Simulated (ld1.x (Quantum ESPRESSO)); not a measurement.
**An RRKJ potential for cobalt, from input to tests**

Do these settings give a usable potential? It is generated, then checked for transferability, scattering, ghosts and hardness.

Method: ld1.x (Quantum ESPRESSO) 7.5, PBE, scalar-relativistic.

## Step 1: Starting point

Typed settings, in words:

- element: cobalt (Co, Z = 27)
- type: norm-conserving RRKJ (Kleinman–Bylander form)
- frozen core: [Ar]
- valence charge: 9
- reference configuration: 3d7 4s2 4p0
- partial waves: 4p (bound, empty): rc 2.10 bohr; 3d (bound): rc 0.95 bohr; 4s (bound): rc 2.05 bohr
- local potential: the s channel
- core correction: not asked for

## Step 2: Generation

Co.in reads:

```
 &input
   title='Co', zed=27., rel=1, dft='PBE', iswitch=3,
   config='[Ar] 3d7 4s2 4p0',
   nld=3, rlderiv=2.30, eminld=-3.0, emaxld=5.0, deld=0.02
 /
 &inputp
   pseudotype=2, tm=.false., lloc=0,
   nlcc=.false.,
   file_pseudopw='Co.UPF', file_wfcaegen='ae.wfc', file_wfcncgen='nc.wfc', file_beta='beta', file_chi='chi'
 /
3
4P  2  1   0.00   0.00  2.10  2.10  0.0
3D  3  2   7.00   0.00  0.95  0.95  0.0
4S  1  0   2.00   0.00  2.05  2.05  0.0
 &test
   configts(1)='3d7 4s2 4p0'
 /
```

Command:

```
ld1.x < Co.in > Co.out
```

The output, Co.out (without the banner and most projector matrices):

```text
     Program LD1 v.7.5
     --------------------------- All-electron run ----------------------------

     Co
     scalar relativistic calculation

     atomic number is 27.00
     dft =PBE   lsd =0 sic =0 latt =0  beta=0.20 tr2=1.0E-14
     Exchange-correlation= PBE
                           (   1   4   3   4   0   0   0)
     mesh =1193 r(mesh) =  99.89935 a.u. xmin = -7.00 dx = 0.01250
     1 Ry =  13.60569312 eV, c = 137.03599908

     n l     nl                  e(Ry)          e(Ha)          e(eV)
     1 0     1S 1( 2.00)      -558.0826      -279.0413     -7593.1006
     2 0     2S 1( 2.00)       -66.0755       -33.0378      -899.0036
     2 1     2P 1( 6.00)       -56.5897       -28.2948      -769.9416
     3 0     3S 1( 2.00)        -7.5266        -3.7633      -102.4044
     3 1     3P 1( 6.00)        -4.8242        -2.4121       -65.6364
     3 2     3D 1( 7.00)        -0.6030        -0.3015        -8.2040
     4 0     4S 1( 2.00)        -0.4020        -0.2010        -5.4697
     4 1     4P 1( 0.00)        -0.0938        -0.0469        -1.2766

     final scf error:  8.6E-15 reached in  32 iterations

     Etot =   -2786.294851 Ry,   -1393.147426 Ha,  -37909.472698 eV

     Ekin =    2822.267919 Ry,    1411.133959 Ha,   38398.911213 eV
     Encl =   -6674.713191 Ry,   -3337.356595 Ha,  -90814.099355 eV
     Eh   =    1184.776043 Ry,     592.388022 Ha,   16119.699266 eV
     Exc  =    -118.625623 Ry,     -59.312811 Ha,   -1613.983821 eV

     normalization and overlap integrals

     s(1S/1S) =  1.000000  <r> =   0.0562  <r2> =    0.0042  r(max) =   0.0366
     s(2S/2S) =  1.000000  <r> =   0.2555  <r2> =    0.0770  r(max) =   0.2131
     s(2P/2P) =  1.000000  <r> =   0.2250  <r2> =    0.0622  r(max) =   0.1723
     s(3S/3S) =  1.000000  <r> =   0.7736  <r2> =    0.6913  r(max) =   0.6648
     s(3P/3P) =  1.000000  <r> =   0.8160  <r2> =    0.7864  r(max) =   0.6816
     s(3D/3D) =  1.000000  <r> =   1.0711  <r2> =    1.5569  r(max) =   0.6648
     s(4S/4S) =  1.000000  <r> =   2.8937  <r2> =    9.7888  r(max) =   2.3202
     s(4P/4P) =  1.000000  <r> =   4.4224  <r2> =   23.7598  r(max) =   3.2517

     ------------------------ End of All-electron run ------------------------

     --------------------- Generating NC pseudopotential ---------------------

      Generating local pot.: lloc=0, matching radius rcloc =   2.0500

      Wfc   4P  rcut= 2.126  Estimated cut-off energy=       37.44 Ry
      This function has    0 nodes for 0 < r <    2.126

      Wfc   3D  rcut= 0.955  Estimated cut-off energy=      254.24 Ry
      This function has    0 nodes for 0 < r <    0.955

     ------------------- End of pseudopotential generation -------------------

     [... the all-electron block is printed once more ...]


     Computing logarithmic derivative in   2.30581
     Computing logarithmic derivative in   2.30581
     Computing the partial wave expansion
       no projector for channel:   0
     R is outside the sphere for l=    1 j= 0.00
     R is outside the sphere for l=    2 j= 0.00

     ---------------------- Testing the pseudopotential ----------------------

     Co
     scalar relativistic calculation

     atomic number is 27.00   valence charge is  9.00
     dft =PBE   lsd =0 sic =0 latt =0  beta=0.20 tr2=1.0E-14
     mesh =1193 r(mesh) =  99.89935 xmin = -7.00 dx = 0.01250

     n l     nl             e AE (Ry)        e PS (Ry)    De AE-PS (Ry)
     3 2     3D   1( 7.00)       -0.60298       -0.60298        0.00000
     1 0     4S   1( 2.00)       -0.40202       -0.40202        0.00000
     2 1     4P   1( 0.00)       -0.09383       -0.09383       -0.00000

     eps = 2.8E-15  iter = 33

     Etot =   -2786.294851 Ry,   -1393.147426 Ha,  -37909.472698 eV
     Etotps =   -57.114929 Ry,     -28.557465 Ha,    -777.088197 eV

     Ekin =     100.200290 Ry,      50.100145 Ha,    1363.294396 eV
     Encl =     -86.910622 Ry,     -43.455311 Ha,   -1182.479257 eV
     Ehrt =      55.109944 Ry,      27.554972 Ha,     749.808989 eV
     Ecxc =     -10.255619 Ry,      -5.127810 Ha,    -139.534807 eV
     Epseu=    -115.258922 Ry,     -57.629461 Ha,   -1568.177519 eV

     ---------------------- End of pseudopotential test ----------------------
```

It took 1.1 s on 1 thread of Neoverse-V2, shared host. This counts the later configuration tests of the new file too.

All-electron and pseudo partial waves u(r) = r·R(r), from the program's wave files:

```csv
r (bohr),3d AE,3d PS
0.105,0.0906,0.0269
0.210,0.3468,0.1827
0.315,0.6086,0.4713
0.420,0.7985,0.7732
0.525,0.9078,0.9630
0.630,0.9501,1.0104
0.735,0.9457,0.9733
0.840,0.9124,0.9169
0.945,0.8633,0.8633
1.050,0.8067,0.8067
1.155,0.7477,0.7477
1.260,0.6894,0.6894
1.365,0.6336,0.6336
1.470,0.5811,0.5811
1.575,0.5323,0.5323
1.680,0.4874,0.4874
1.785,0.4461,0.4461
1.890,0.4083,0.4083
1.995,0.3739,0.3739
2.100,0.3424,0.3424
2.205,0.3137,0.3137
2.310,0.2875,0.2875
2.415,0.2635,0.2635
2.520,0.2416,0.2416
2.625,0.2216,0.2216
2.730,0.2032,0.2032
```

## Step 3: Configuration tests

Co.test.in reads:

```
 &input
   title='Co', zed=27., rel=1, dft='PBE', iswitch=2,
   config='[Ar] 3d7 4s2 4p0'
 /
 &test
   file_pseudo='Co.UPF', nconf=8,
   configts(1)='3d7 4s2 4p0',
   configts(2)='3d7 4s1 4p0',
   configts(3)='3d7 4s0 4p0',
   configts(4)='3d6 4s0 4p0',
   configts(5)='3d6 4s2 4p1',
   configts(6)='3d7.5 4s1.5 4p0',
   configts(7)='3d7 4s0 4p2',
   configts(8)='3d7 4s0 4p1'
 /
```

Command:

```
ld1.x < Co.test.in > Co.test.out
```

Co.test.out, the pseudopotential blocks:

```text
     ---------------------- Testing the pseudopotential ----------------------

     Co
     scalar relativistic calculation

     atomic number is 27.00   valence charge is  9.00
     dft =PBE   lsd =0 sic =0 latt =0  beta=0.20 tr2=1.0E-14
     mesh =1193 r(mesh) =  99.89935 xmin = -7.00 dx = 0.01250

     n l     nl             e AE (Ry)        e PS (Ry)    De AE-PS (Ry)
     3 2     3D   1( 7.00)       -0.60298       -0.60298        0.00000
     1 0     4S   1( 2.00)       -0.40202       -0.40202        0.00000
     2 1     4P   1( 0.00)       -0.09383       -0.09383       -0.00000

     eps = 9.7E-15  iter = 25

     Etot =   -2786.294851 Ry,   -1393.147426 Ha,  -37909.472698 eV
     Etotps =   -57.114929 Ry,     -28.557465 Ha,    -777.088200 eV

     Ekin =     100.200290 Ry,      50.100145 Ha,    1363.294396 eV
     Encl =     -86.910622 Ry,     -43.455311 Ha,   -1182.479258 eV
     Ehrt =      55.109944 Ry,      27.554972 Ha,     749.808990 eV
     Ecxc =     -10.255619 Ry,      -5.127810 Ha,    -139.534807 eV
     Epseu=    -115.258922 Ry,     -57.629461 Ha,   -1568.177522 eV

     ---------------------- End of pseudopotential test ----------------------

     ---------------------- Testing the pseudopotential ----------------------

     Co
     scalar relativistic calculation

     atomic number is 27.00   valence charge is  9.00
     dft =PBE   lsd =0 sic =0 latt =0  beta=0.20 tr2=1.0E-14
     mesh =1193 r(mesh) =  99.89935 xmin = -7.00 dx = 0.01250

     n l     nl             e AE (Ry)        e PS (Ry)    De AE-PS (Ry)
     3 2     3D   1( 7.00)       -1.24646       -1.24015       -0.00631  !
     1 0     4S   1( 1.00)       -0.93803       -0.93694       -0.00109
     2 1     4P   1( 0.00)       -0.54886       -0.54838       -0.00049

     eps = 6.4E-15  iter = 24

     Etot =   -2785.631149 Ry,   -1392.815574 Ha,  -37900.442564 eV
     Etotps =   -56.451451 Ry,     -28.225725 Ha,    -768.061118 eV
     dEtot_ae =       0.663703 Ry
     dEtot_ps =       0.663478 Ry,   Delta E=       0.000224 Ry

     Ekin =     101.093726 Ry,      50.546863 Ha,    1375.450212 eV
     Encl =     -80.818429 Ry,     -40.409215 Ha,   -1099.590748 eV
     Ehrt =      49.735922 Ry,      24.867961 Ha,     676.691688 eV
     Ecxc =      -9.884248 Ry,      -4.942124 Ha,    -134.482046 eV
     Epseu=    -116.578421 Ry,     -58.289211 Ha,   -1586.130225 eV

     ---------------------- End of pseudopotential test ----------------------

     ---------------------- Testing the pseudopotential ----------------------

     Co
     scalar relativistic calculation

     atomic number is 27.00   valence charge is  9.00
     dft =PBE   lsd =0 sic =0 latt =0  beta=0.20 tr2=1.0E-14
     mesh =1193 r(mesh) =  99.89935 xmin = -7.00 dx = 0.01250

     n l     nl             e AE (Ry)        e PS (Ry)    De AE-PS (Ry)
     3 2     3D   1( 7.00)       -1.98916       -1.97182       -0.01734  !
     1 0     4S   1( 0.00)       -1.53869       -1.53008       -0.00861  !
     2 1     4P   1( 0.00)       -1.07841       -1.07244       -0.00597  !

     eps = 3.0E-16  iter = 12

     Etot =   -2784.397424 Ry,   -1392.198712 Ha,  -37883.656885 eV
     Etotps =   -55.221734 Ry,     -27.610867 Ha,    -751.329972 eV
     dEtot_ae =       1.897427 Ry
     dEtot_ps =       1.893195 Ry,   Delta E=       0.004232 Ry

     Ekin =     102.287296 Ry,      51.143648 Ha,    1391.689563 eV
     Encl =     -73.777977 Ry,     -36.888989 Ha,   -1003.800519 eV
     Ehrt =      44.207525 Ry,      22.103762 Ha,     601.474015 eV
     Ecxc =      -9.507988 Ry,      -4.753994 Ha,    -129.362774 eV
     Epseu=    -118.430590 Ry,     -59.215295 Ha,   -1611.330258 eV

     ---------------------- End of pseudopotential test ----------------------

     ---------------------- Testing the pseudopotential ----------------------

     Co
     scalar relativistic calculation

     atomic number is 27.00   valence charge is  9.00
     dft =PBE   lsd =0 sic =0 latt =0  beta=0.20 tr2=1.0E-14
     mesh =1193 r(mesh) =  99.89935 xmin = -7.00 dx = 0.01250

     n l     nl             e AE (Ry)        e PS (Ry)    De AE-PS (Ry)
     3 2     3D   1( 6.00)       -3.31966       -3.37512        0.05546  !
     1 0     4S   1( 0.00)       -2.38146       -2.36391       -0.01754  !
     2 1     4P   1( 0.00)       -1.82341       -1.80264       -0.02078  !

     eps = 4.1E-15  iter = 10

     Etot =   -2781.761040 Ry,   -1390.880520 Ha,  -37847.787048 eV
     Etotps =   -52.569767 Ry,     -26.284884 Ha,    -715.248121 eV
     dEtot_ae =       4.533812 Ry
     dEtot_ps =       4.545162 Ry,   Delta E=      -0.011350 Ry

     Ekin =      94.759165 Ry,      47.379582 Ha,    1289.264118 eV
     Encl =     -64.005397 Ry,     -32.002698 Ha,    -870.837787 eV
     Ehrt =      34.744950 Ry,      17.372475 Ha,     472.729123 eV
     Ecxc =      -8.310924 Ry,      -4.155462 Ha,    -113.075888 eV
     Epseu=    -109.757561 Ry,     -54.878780 Ha,   -1493.327688 eV

     ---------------------- End of pseudopotential test ----------------------

     ---------------------- Testing the pseudopotential ----------------------

     Co
     scalar relativistic calculation

     atomic number is 27.00   valence charge is  9.00
     dft =PBE   lsd =0 sic =0 latt =0  beta=0.20 tr2=1.0E-14
     mesh =1193 r(mesh) =  99.89935 xmin = -7.00 dx = 0.01250

     n l     nl             e AE (Ry)        e PS (Ry)    De AE-PS (Ry)
     3 2     3D   1( 6.00)       -1.11526       -1.18400        0.06874  !
     1 0     4S   1( 2.00)       -0.57203       -0.57042       -0.00160
     2 1     4P   1( 1.00)       -0.19286       -0.19053       -0.00234

     eps = 4.7E-15  iter = 20

     Etot =   -2785.584838 Ry,   -1392.792419 Ha,  -37899.812478 eV
     Etotps =   -56.373181 Ry,     -28.186591 Ha,    -766.996206 eV
     dEtot_ae =       0.710013 Ry
     dEtot_ps =       0.741748 Ry,   Delta E=      -0.031735 Ry

     Ekin =      93.460530 Ry,      46.730265 Ha,    1271.595285 eV
     Encl =     -84.124217 Ry,     -42.062109 Ha,   -1144.568283 eV
     Ehrt =      50.753336 Ry,      25.376668 Ha,     690.534317 eV
     Ecxc =      -9.580642 Ry,      -4.790321 Ha,    -130.351271 eV
     Epseu=    -106.882188 Ry,     -53.441094 Ha,   -1454.206255 eV

     ---------------------- End of pseudopotential test ----------------------

     ---------------------- Testing the pseudopotential ----------------------

     Co
     scalar relativistic calculation

     atomic number is 27.00   valence charge is  9.00
     dft =PBE   lsd =0 sic =0 latt =0  beta=0.20 tr2=1.0E-14
     mesh =1193 r(mesh) =  99.89935 xmin = -7.00 dx = 0.01250

     n l     nl             e AE (Ry)        e PS (Ry)    De AE-PS (Ry)
     3 2     3D   1( 7.50)       -0.44423       -0.42723       -0.01700  !
     1 0     4S   1( 1.50)       -0.35944       -0.36257        0.00312
     2 1     4P   1( 0.00)       -0.07538       -0.07691        0.00153

     eps = 4.9E-15  iter = 27

     Etot =   -2786.365447 Ry,   -1393.182723 Ha,  -37910.433198 eV
     Etotps =   -57.180044 Ry,     -28.590022 Ha,    -777.974131 eV
     dEtot_ae =      -0.070595 Ry
     dEtot_ps =      -0.065115 Ry,   Delta E=      -0.005481 Ry

     Ekin =     102.840496 Ry,      51.420248 Ha,    1399.216229 eV
     Encl =     -87.651459 Ry,     -43.825730 Ha,   -1192.558859 eV
     Ehrt =      56.519994 Ry,      28.259997 Ha,     768.993689 eV
     Ecxc =     -10.483105 Ry,      -5.241552 Ha,    -142.629905 eV
     Epseu=    -118.405969 Ry,     -59.202985 Ha,   -1610.995285 eV

     ---------------------- End of pseudopotential test ----------------------

     ---------------------- Testing the pseudopotential ----------------------

     Co
     scalar relativistic calculation

     atomic number is 27.00   valence charge is  9.00
     dft =PBE   lsd =0 sic =0 latt =0  beta=0.20 tr2=1.0E-14
     mesh =1193 r(mesh) =  99.89935 xmin = -7.00 dx = 0.01250

     n l     nl             e AE (Ry)        e PS (Ry)    De AE-PS (Ry)
     3 2     3D   1( 7.00)       -0.84920       -0.84604       -0.00316
     1 0     4S   1( 0.00)       -0.55385       -0.55269       -0.00116
     2 1     4P   1( 2.00)       -0.20516       -0.20503       -0.00012

     eps = 9.9E-15  iter = 22

     Etot =   -2785.634942 Ry,   -1392.817471 Ha,  -37900.494175 eV
     Etotps =   -56.455800 Ry,     -28.227900 Ha,    -768.120286 eV
     dEtot_ae =       0.659909 Ry
     dEtot_ps =       0.659130 Ry,   Delta E=       0.000780 Ry

     Ekin =     101.765578 Ry,      50.882789 Ha,    1384.591228 eV
     Encl =     -84.378757 Ry,     -42.189378 Ha,   -1148.031472 eV
     Ehrt =      53.081841 Ry,      26.540920 Ha,     722.215235 eV
     Ecxc =     -10.073772 Ry,      -5.036886 Ha,    -137.060650 eV
     Epseu=    -116.850690 Ry,     -58.425345 Ha,   -1589.834627 eV

     ---------------------- End of pseudopotential test ----------------------

     ---------------------- Testing the pseudopotential ----------------------

     Co
     scalar relativistic calculation

     atomic number is 27.00   valence charge is  9.00
     dft =PBE   lsd =0 sic =0 latt =0  beta=0.20 tr2=1.0E-14
     mesh =1193 r(mesh) =  99.89935 xmin = -7.00 dx = 0.01250

     n l     nl             e AE (Ry)        e PS (Ry)    De AE-PS (Ry)
     3 2     3D   1( 7.00)       -1.35700       -1.34977       -0.00723  !
     1 0     4S   1( 0.00)       -1.00643       -1.00392       -0.00251
     2 1     4P   1( 1.00)       -0.60637       -0.60531       -0.00106

     eps = 4.0E-15  iter = 14

     Etot =   -2785.236570 Ry,   -1392.618285 Ha,  -37895.074046 eV
     Etotps =   -56.057846 Ry,     -28.028923 Ha,    -762.705846 eV
     dEtot_ae =       1.058281 Ry
     dEtot_ps =       1.057084 Ry,   Delta E=       0.001198 Ry

     Ekin =     101.902394 Ry,      50.951197 Ha,    1386.452703 eV
     Encl =     -79.696017 Ry,     -39.848009 Ha,   -1084.319554 eV
     Ehrt =      48.875747 Ry,      24.437873 Ha,     664.988410 eV
     Ecxc =      -9.796374 Ry,      -4.898187 Ha,    -133.286456 eV
     Epseu=    -117.343595 Ry,     -58.671798 Ha,   -1596.540949 eV

     ---------------------- End of pseudopotential test ----------------------
```

Excitation and ionisation energies from 3d7 4s2 4p0, with the error of the potential.

```csv
valence configuration,charge,ΔE all-electron (eV),error AE − PS (meV)
3d7 4s1 4p0,+1,9.030,+3.0
3d7 4s0 4p0,+2,25.816,+58
3d6 4s0 4p0,+3,61.686,-154
3d6 4s2 4p1,0,9.660,-432
3d7.5 4s1.5 4p0,0,-0.960,-75
3d7 4s0 4p2,0,8.979,+11
3d7 4s0 4p1,+1,14.399,+16
```

## Step 4: Scattering by logarithmic derivatives

Taken from the files of the generation run. The phase is arctan(r·u′/u) with u = r·R, unwrapped, with energies in Ry. A pole is an energy at which the radial function vanishes at the test radius. The pseudo phase is shifted by a multiple of π to meet the all-electron one at the reference energy. Levels narrower than the energy grid can be missing from the poles. The last column is the largest difference on the grid between −1 and +1 Ry.

```tsv
channel	radius (bohr)	reference (Ry)	poles AE	poles PS	window around the reference with phases within 0.05 rad (Ry)	largest difference near zero (rad)
s	2.31	-0.40	2.40	2.20	below 3.5	0.009
p	2.31	-0.09	3.58	3.51	the whole range	0.011
d	2.31	-0.60	-0.41	-0.41	below 0.6	0.071
```

Phases (rad) along the scan:

```csv
E (Ry),d AE,d PS,s AE,s PS
-3.00,1.327,1.330,1.263,1.260
-2.52,1.304,1.309,1.220,1.218
-2.04,1.271,1.278,1.157,1.154
-1.56,1.216,1.225,1.052,1.049
-1.08,1.064,1.081,0.851,0.848
-0.60,-1.106,-1.106,0.379,0.378
-0.12,-1.756,-1.738,-0.498,-0.499
0.36,-1.887,-1.851,-1.068,-1.074
0.84,-2.010,-1.939,-1.309,-1.318
1.32,-2.199,-2.048,-1.431,-1.443
1.80,-2.590,-2.217,-1.506,-1.521
2.28,-3.373,-2.528,-1.559,-1.579
2.76,-4.041,-3.103,-1.601,-1.629
3.24,-4.343,-3.754,-1.638,-1.679
3.72,-4.491,-4.140,-1.674,-1.735
4.20,-4.579,-4.339,-1.712,-1.814
4.68,-4.638,-4.454,-1.755,-1.951
```

## Step 5: Cutoff and ghost test in a Bessel basis

This step uses the generator's waves and projectors in a separate script. Basis: spherical Bessel functions vanishing at 20 bohr, q² up to the cutoff; potential fixed at the reference.

All-electron valence levels (Ry): 4p -0.0938, 3d -0.6030, 4s -0.4020. The lowest levels of each channel (Ry) by cutoff; the last column sums, over occupied levels, occupation times the distance from the level at 400 Ry. A positive value at high cutoff is not a bound level.

```csv
cutoff (Ry),p #1,d #1,s #1,f #1,Σ f·Δε (mRy)
8,-0.0933,0.0605,-0.3980,0.1121,4652.9
21,-0.0938,0.0605,-0.4014,0.1121,4645.9
45,-0.0938,0.0602,-0.4020,0.1121,4642.6
90,-0.0938,-0.1725,-0.4020,0.1121,3014.1
160,-0.0938,-0.5985,-0.4020,0.1121,32.3
180,-0.0938,-0.6025,-0.4020,0.1121,4.0
230,-0.0938,-0.6029,-0.4020,0.1121,0.9
300,-0.0938,-0.6030,-0.4020,0.1121,0.1
400,-0.0938,-0.6031,-0.4020,0.1121,0.0
```

The sum stays within 10 mRy from 180 Ry and within 1 mRy from 230 Ry. The sum leaves out empty levels, which can need more. Ghost test: no level below the all-electron spectrum of its channel (p, d, s, f tested).

## Step 6: What came out

| quantity | value |
| --- | --- |
| cutoffs for 10 and 1 mRy, occupied levels | 180 Ry and 230 Ry |
| bound ghosts | none found |
| largest test error (AE − PS) | -432 meV, for 3d6 4s2 4p1 |
| largest phase difference near zero energy, channels read | 0.071 rad |

In words: The worst unpolarised test, 3d6 4s2 4p1, is off by 432 meV on 9.7 eV; by total energies transferability rates as poor. By its cutoff, 180 Ry for the looser tolerance, it is very hard. The slowest occupied level is 3d: taken alone it needs 180 Ry to come within 1 mRy, against 21 Ry for 4s. It is free of bound ghosts as far as tested. Of the channels read, d scatters worst near zero energy, by up to 0.07 rad. These are tests on the free atom; a crystal test is still owed.
